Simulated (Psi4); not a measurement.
# PBE0/def2-SVPD (core potential) run of WO3 (SMILES [O]=[W](=[O])=[O])

Aim: the vertical singlet–triplet gap of WO3 at PBE0/def2-SVPD (core potential), from 2 runs. 

The results are computed with Psi4 1.11.

10 further runs of the same task are left out: 5 that didn't finish, 5 set aside as unsound or not needed.

## (1) The system as given

WO3: 4 atoms, total charge 0, spin state singlet. SMILES: `[O]=[W](=[O])=[O]`. The shape comes from GFN2-xTB, which is rough for such elements, and wasn't checked as a minimum.

Bond lengths: W1–O2 1.735 Å, W1–O3 1.734 Å, W1–O4 1.734 Å. Angles: O2–W1–O3 116.3°, O2–W1–O4 116.3°, O3–W1–O4 116.3°.

## (2) A single-point energy at PBE0/def2-SVPD (core potential)

o3w.xyz reads:

```xyz
4
O3W
W     -0.002290     0.001670     0.253080
O      1.701700    -0.028520    -0.070750
O     -0.825400     1.486450    -0.101670
O     -0.874010    -1.459590    -0.080670
```

run.py reads:

```python
import psi4

psi4.set_memory(1600000000)
psi4.set_num_threads(1)
psi4.set_output_file('output.dat', False)

with open('o3w.xyz') as f:
    atoms = ''.join(f.readlines()[2:])
mol = psi4.geometry('0 1\n' + atoms + 'symmetry c1\nno_reorient\nno_com')

psi4.set_options({
    'puream': True,
    'e_convergence': 1e-09,
    'd_convergence': 1e-08,
    'scf_type': 'pk',
    'dft_radial_points': 99,
    'dft_spherical_points': 590,
})

energy_value, wavefunction = psi4.energy("pbe0/def2-SVPD", return_wfn=True)
psi4.oeprop(wavefunction, "LOWDIN_CHARGES", "MAYER_INDICES", "MULLIKEN_CHARGES", title="PBE0")
print(f'total energy {energy_value:.8f} hartree = {energy_value * 27.211386:.5f} eV')
```

Run with:

```sh
$ python run.py
```

output.dat:

```text
[...]
    !!!  WARNING: ECP capability is in beta. Please check occupations closely.  !!!
[...]
  Running in c1 symmetry.
[...]
  Nuclear repulsion =  137.000747574411719
[...]
  Multiplicity = 1
[...]
  Nalpha       = 19
  Nbeta        = 19
[...]
    Number of basis functions: 104
[...]
   @RKS iter   1:  -291.20613124092614   -6.26388e-02   1.58990e-02 DIIS/ADIIS
[...]
   @RKS iter  15:  -292.39977285753662   -4.26326e-12   5.38597e-09 DIIS
[...]
    Orbital Energies [Eh]
    ---------------------
    Doubly Occupied:
       1A    -19.251527     2A    -19.251476     3A    -19.251421
       4A     -3.127909     5A     -1.774416     6A     -1.774319
       7A     -1.771582     8A     -0.976950     9A     -0.940276
      10A     -0.940207    11A     -0.465613    12A     -0.465579
      13A     -0.436759    14A     -0.436562    15A     -0.436118
      16A     -0.369634    17A     -0.347566    18A     -0.346063
      19A     -0.346041
[...]
  @RKS Final Energy:  -292.39977285753662
   => Energetics <=
    Nuclear Repulsion Energy =            137.0007475744117187
    One-Electron Energy =                -695.5271985470667460
    Two-Electron Energy =                 291.2543503555742177
    DFT Exchange-Correlation Energy =     -25.1276722404557447
    Empirical Dispersion Energy =           0.0000000000000000
    VV10 Nonlocal Energy =                  0.0000000000000000
    Total Energy =                       -292.3997728575366182
[...]
 Multipole Moments:
 ------------------------------------------------------------------------------------
     Multipole            Electronic (a.u.)      Nuclear  (a.u.)        Total (a.u.)
 ------------------------------------------------------------------------------------
 L = 1.  Multiply by 2.5417464519 to convert [e a0] to [Debye]
 Dipole X            :          0.0123870           -0.0259648           -0.0135779
 Dipole Y            :         -0.0095667            0.0190862            0.0095196
 Dipole Z            :         -1.4040937            2.8693601            1.4652664
 Magnitude           :                                                    1.4653602
[...]
  Mulliken Charges: (a.u.)
   Center  Symbol    Alpha    Beta     Spin     Total
       1     W     6.02497  6.02497  0.00000  1.95005
       2     O     4.32521  4.32521  0.00000 -0.65042
       3     O     4.32500  4.32500  0.00000 -0.65001
       4     O     4.32481  4.32481  0.00000 -0.64962
   Total alpha = 19.00000, Total beta = 19.00000, Total charge =  0.00000
  Lowdin Charges: (a.u.)
   Center  Symbol    Alpha    Beta     Spin     Total
       1     W     6.31717  6.31717  0.00000  1.36566
       2     O     4.22774  4.22774  0.00000 -0.45547
[...]
```

The script printed:

```text
total energy -292.39977286 hartree = -7956.60309 eV
```

Run time: 17 s. Hardware: 1 thread of Intel Xeon Platinum 8488C (Sapphire Rapids), shared host; peak memory 0.63 GiB.

## (3) The triplet: energy and forces at UPBE0/def2-SVPD (core potential)

o3w.dat reads:

```
memory 1600 MB

molecule mol {
  0 3
  W
  O 1 1.73475
  O 1 1.734338 2 116.28884
  O 1 1.733945 3 116.32775 2 -142.75093
  units angstrom
  symmetry c1
}

set basis def2-SVPD
set reference uks
set puream true
set e_convergence 1e-09
set d_convergence 1e-08
set scf_type pk
set dft_radial_points 99
set dft_spherical_points 590
set maxiter 200

gradient('pbe0')
```

Run with:

```sh
$ psi4 o3w.dat o3w.out -n 1
```

o3w.out:

```text
[...]
    !!!  WARNING: ECP capability is in beta. Please check occupations closely.  !!!
[...]
  Running in c1 symmetry.
[...]
  Nuclear repulsion =  137.000770386999562
[...]
  Multiplicity = 3
[...]
  Nalpha       = 20
  Nbeta        = 18
[...]
    Number of basis functions: 104
[...]
   @UKS iter   1:  -291.61341944804769   -4.41130e-01   1.24396e-02 ADIIS/DIIS
[...]
   @UKS iter  85:  -292.34199125444735   -2.90470e-11   6.45513e-09 DIIS
[...]
   @S^2 Observed:                2.021779075E+00
[...]
    Orbital Energies [Eh]
    ---------------------
    Alpha Occupied:
       1A    -19.293644     2A    -19.288257     3A    -19.286191
       4A     -3.118484     5A     -1.774833     6A     -1.770912
       7A     -1.754211     8A     -1.015997     9A     -0.980448
      10A     -0.977566    11A     -0.505998    12A     -0.500401
      13A     -0.471012    14A     -0.453957    15A     -0.450759
      16A     -0.408862    17A     -0.397767    18A     -0.393231
      19A     -0.377070    20A     -0.291246
    Alpha Virtual:
      21A     -0.097499    22A     -0.094174    23A     -0.014859
      24A      0.011432    25A      0.012640    26A      0.014874
[...]
  @UKS Final Energy:  -292.34199125444735
   => Energetics <=
    Nuclear Repulsion Energy =            137.0007703869995623
    One-Electron Energy =                -694.9279726132540418
    Two-Electron Energy =                 290.6811550676404750
    DFT Exchange-Correlation Energy =     -25.0959440958333246
    Empirical Dispersion Energy =           0.0000000000000000
    VV10 Nonlocal Energy =                  0.0000000000000000
    Total Energy =                       -292.3419912544473505
[...]
 Multipole Moments:
 ------------------------------------------------------------------------------------
     Multipole            Electronic (a.u.)      Nuclear  (a.u.)        Total (a.u.)
 ------------------------------------------------------------------------------------
 L = 1.  Multiply by 2.5417464519 to convert [e a0] to [Debye]
 Dipole X            :        -10.0860950            9.5623836           -0.5237114
 Dipole Y            :         -3.3558316            3.2284895           -0.1273421
 Dipole Z            :         -2.1777167            2.0136818           -0.1640349
 Magnitude           :                                                    0.5633801
[...]
  -Total Gradient:
     Atom            X                  Y                   Z
    ------   -----------------  -----------------  -----------------
       1        0.008185722589    -0.001180412096     0.011569600172
       2       -0.001688130715     0.001732147843    -0.017648255161
       3        0.001181560276    -0.012678933737     0.003933507509
       4       -0.007714341360     0.012110524745     0.002168338268
[...]
```

It took 1.8 min on 1 thread of Intel Xeon Platinum 8488C (Sapphire Rapids), shared host; peak memory 0.63 GiB.

## (4) Outcome

At PBE0/def2-SVPD (core potential):

```
                                        quantity          value
                           singlet: total energy  -292.39977 Eh
                          singlet: dipole moment         3.72 D
                            singlet: HOMO energy       -9.42 eV
                            singlet: LUMO energy       -5.66 eV
                          singlet: HOMO–LUMO gap        3.76 eV
                           triplet: total energy  -292.34199 Eh
                          triplet: dipole moment         1.43 D
     triplet: HOMO energy (highest over α and β)       -7.93 eV
      triplet: LUMO energy (lowest over α and β)       -7.45 eV
                                   triplet: ⟨S²⟩          2.022
               triplet: largest force on an atom     0.916 eV/Å
vertical energy of the triplet above the singlet       1.572 eV
```

In words: At this shape the triplet lies 1.57 eV (152 kJ/mol) above the singlet. Mulliken charges (singlet) run from -0.65 on O2 to +1.95 on W1; in a basis this large or diffuse they mean little.
